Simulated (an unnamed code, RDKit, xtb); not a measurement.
# C3H6F2OSi: ranking a sample of isomers, part 2 of 2

A sample of isomers of C3H6F2OSi is drawn. Aim: find which of them has the lowest free energy at 298.15 K, then its properties. The sample is small against all isomers, and the most stable one of this formula need not be in it.

xtb, the unnamed code and PySCF; isolated molecules. Earlier steps stand in the parts before.

### Step 10. c548a at MP2/def2-TZVPP

File input.yaml:

```yaml
crystal:
  periodic: [false, false, false]
  atoms:
    - symbol: C
      position_ang: [0.705167, -0.851853, -0.320399]
    - symbol: C
      position_ang: [0.836315, -0.658341, -1.816965]
    - symbol: C
      position_ang: [1.826392, 0.404804, -2.277419]
    - symbol: F
      position_ang: [2.150318, 3.184353, -2.767823]
    - symbol: F
      position_ang: [0.281777, 2.467573, -1.104977]
    - symbol: O
      position_ang: [0.171130, -1.277205, -2.617103]
    - symbol: Si
      position_ang: [1.006424, 2.071243, -2.501902]
    - symbol: H
      position_ang: [-0.100041, -1.566193, -0.105508]
    - symbol: H
      position_ang: [1.654374, -1.225202, 0.099691]
    - symbol: H
      position_ang: [0.494928, 0.116061, 0.163956]
    - symbol: H
      position_ang: [2.234383, 0.107185, -3.257258]
    - symbol: H
      position_ang: [2.658088, 0.539051, -1.565972]
    - symbol: H
      position_ang: [0.009349, 2.147041, -3.586103]
basis:
  gaussian:
    orbitals: def2-TZVPP
magnetization:
  spin_polarized: false
  initial_magnetization: 0
correlation:
  method: mp2
  frozen_orbitals: {Si: 5, C: 1, O: 1, H: 0, F: 1}
```

Command:

```console
$ dft run input.yaml --threads 4 --pin off --max-ram 7830MiB --events-out events.jsonl --progress --plain --runs-dir runs
```

Standard output:

```text
Warning: RAYON_NUM_THREADS=4 ignored (pool sized by the plan → 4); use --threads N
Functional definition: HF
  name "HF"
  exchange = exact_x
  correlation = 0
1896 factors; integrals over basis functions are off by at most 1.0e-3 eV
mean field evaluation 1: about -18500.3676 eV, gradient 5.3e1 eV
mean field evaluation 2: about -18500.6689 eV, gradient 5.4e1 eV
mean field evaluation 4: about -18506.4379 eV, gradient 5.6e0 eV
mean field evaluation 8: about -18506.5711 eV, gradient 6.5e-1 eV
mean field evaluation 16: about -18506.5738 eV, gradient 5.9e-6 eV
mean field -18506.57377889 eV, -680.1040421681 hartree, gradient 5.9e-6 eV, S^2 0.000000; 0 other end points of the search recorded, 0 dependent functions left out
11 core orbitals not correlated: weight in the atoms' cores, before any rotation towards them, 1.000 or more for the frozen orbitals, at most 0.000 for the correlated occupied ones
reference -18506.57377889 eV, -680.1040421681 hartree; 21, 21 occupied and 280, 280 virtual orbitals, 1896 factors
second order -36.58713590 eV of doubles, -0.00000000 eV of singles
Total energy: -18543.16091480 eV, -681.4485946128 hartree
```

Run time: 6.9 s. Hardware: 4 threads of Arm Neoverse V1, shared host; peak memory 0.98 GiB.

### Step 11. c123a at CCSD(T)/def2-SVP

File input.yaml:

```yaml
crystal:
  periodic: [false, false, false]
  atoms:
    - {symbol: C, position_ang: [-2.785517, -0.871415, -0.114978]}
    - {symbol: C, position_ang: [-1.847008, -1.767590, -0.407238]}
    - {symbol: C, position_ang: [-0.375547, -1.490902, -0.331256]}
    - {symbol: F, position_ang: [-4.091370, -1.156943, -0.199723]}
    - {symbol: F, position_ang: [2.417137, 0.517699, -0.459224]}
    - {symbol: O, position_ang: [-0.123363, -0.165882, 0.101579]}
    - {symbol: Si, position_ang: [1.294773, 0.422231, 0.712356]}
    - {symbol: H, position_ang: [-2.588502, 0.152573, 0.210258]}
    - {symbol: H, position_ang: [-2.149261, -2.768817, -0.730689]}
    - {symbol: H, position_ang: [0.102328, -2.222631, 0.352768]}
    - {symbol: H, position_ang: [0.083020, -1.652960, -1.326367]}
    - {symbol: H, position_ang: [1.840291, -0.496569, 1.745127]}
    - {symbol: H, position_ang: [1.006319, 1.785875, 1.202603]}
basis:
  gaussian: {orbitals: def2-SVP}
correlation: {method: ccsd_t, frozen_orbitals: {Si: 5, C: 1, O: 1, H: 0, F: 1}}
```

Command:

```console
$ dft run input.yaml --threads 4 --pin off --max-ram 7830MiB --events-out events.jsonl --progress --plain --runs-dir runs
```

Standard output, cut to the lines that bear on the results:

```text
Warning: RAYON_NUM_THREADS=4 ignored (pool sized by the plan → 4); use --threads N
Functional definition: HF
  name "HF"
[...]
1298 factors; integrals over basis functions are off by at most 1.3e-3 eV
[...]
mean field -18488.40084562 eV, -679.4361991883 hartree, gradient 1.3e-6 eV, S^2 0.000000; 0 other end points of the search recorded, 0 dependent functions left out
11 core orbitals not correlated: weight in the atoms' cores, before any rotation towards them, 1.000 or more for the frozen orbitals, at most 0.000 for the correlated occupied ones
reference -18488.40084562 eV, -679.4361991883 hartree; 21, 21 occupied and 100, 100 virtual orbitals, 1298 factors
second order -28.40108877 eV of doubles, -0.00000000 eV of singles
cycle   1  -28.93882713 eV  change   -5.4e-1 eV  update   1.2e-1
[...]
cycle   9  -29.82701185 eV  change   -8.6e-6 eV  update   1.9e-5
perturbative correction -0.75525917 eV, -0.0277552627 hartree
Total energy: -18518.98311664 eV, -680.5600769188 hartree
```

It took 22 s on 4 threads of Arm Neoverse V1, shared host; peak memory 0.97 GiB.

### Step 12. Putting it together

Energies in kcal/mol from c548a; G adds the thermal terms to the CCSD(T)/def2-SVP + MP2/def2-TZVPP - MP2/def2-SVP energy. The columns left of the relaxed level are at the tight-binding geometries.

| label | SMILES | spin | r2SCAN-D4/def2-SVP | B3LYP/def2-SVP | HF/def2-SVP | MP2/def2-SVP | CCSD(T)/def2-SVP + MP2/def2-TZVPP - MP2/def2-SVP | G | share at equilibrium | T1 |
| --- | --- | --- | --- | --- | --- | --- | --- | --- | --- | --- |
| c548a | CC(=O)C[SiH](F)F | singlet | 0.0 | 0.0 | 0.0 | 0.0 | 0.0 | 0.0 | 100.0 % | 0.013 |
| c123a | F/C=C/CO[SiH2]F | singlet | 51.7 | 46.9 | 47.2 | 53.6 | 50.6 | 48.9 | < 0.1 % | 0.012 |
| c548at | CC(=O)C[SiH](F)F | triplet | 87.0 | 76.3 | 54.7 | 89.4 | 83.2 | 81.7 | < 0.1 % | 0.018 |

Lowest found: c548a, `CC(=O)C[SiH](F)F`, a singlet. Bond lengths: C1–C2 1.515 Å, C2–C3 1.524 Å, C2–O6 1.211 Å, C3–Si7 1.871 Å, F4–Si7 1.618 Å, F5–Si7 1.623 Å, C1–H8 1.098 Å, C1–H9 1.103 Å, C1–H10 1.103 Å, C3–H11 1.102 Å, C3–H12 1.103 Å, Si7–H13 1.475 Å. Some angles: C1–C2–C3 116.4°, C1–C2–O6 122.7°, C3–C2–O6 120.9°, C2–C3–Si7 111.9°, C3–Si7–F4 108.8°, C3–Si7–F5 108.1°, F4–Si7–F5 106.8°, C2–C1–H8 109.9°, C2–C1–H9 110.2°, C2–C1–H10 109.8°.

```xyz
13

C     0.7052   -0.8519   -0.3204
C     0.8363   -0.6583   -1.8170
C     1.8264    0.4048   -2.2774
F     2.1503    3.1844   -2.7678
F     0.2818    2.4676   -1.1050
O     0.1711   -1.2772   -2.6171
Si    1.0064    2.0712   -2.5019
H    -0.1000   -1.5662   -0.1055
H     1.6544   -1.2252    0.0997
H     0.4949    0.1161    0.1640
H     2.2344    0.1072   -3.2573
H     2.6581    0.5391   -1.5660
H     0.0093    2.1470   -3.5861
```

### Step 13. Results

What follows sums up all 2 parts.

| quantity | value |
| --- | --- |
| lowest structure found | CC(=O)C[SiH](F)F, singlet |
| next finalist | F/C=C/CO[SiH2]F, singlet, 48.9 kcal/mol higher in G |
| share at equilibrium, among the finalists | 100.0 % |
| funnel | 37 starts, 36 minima at GFN2-xTB, 6 screening runs, 3 relaxed, 3 ranked |

In words: `CC(=O)C[SiH](F)F` comes out lowest. Among the finalists first place is clear (48.9 kcal/mol); structures outside the list aren't covered. r2SCAN-D4/def2-SVP, B3LYP/def2-SVP, HF/def2-SVP and MP2/def2-SVP already put its bonding pattern lowest among the structures in one piece. 2 minima inside the window were never screened. The search is not exhaustive (a finite list of starts, one conformer a finalist), so a lower isomer can't be ruled out. Only 14 drawn patterns were tried, so whole families of isomers are missing, and the result ranks this sample alone. The lowest isomer need not be the one that is made and kept in a bottle, which depends on barriers.
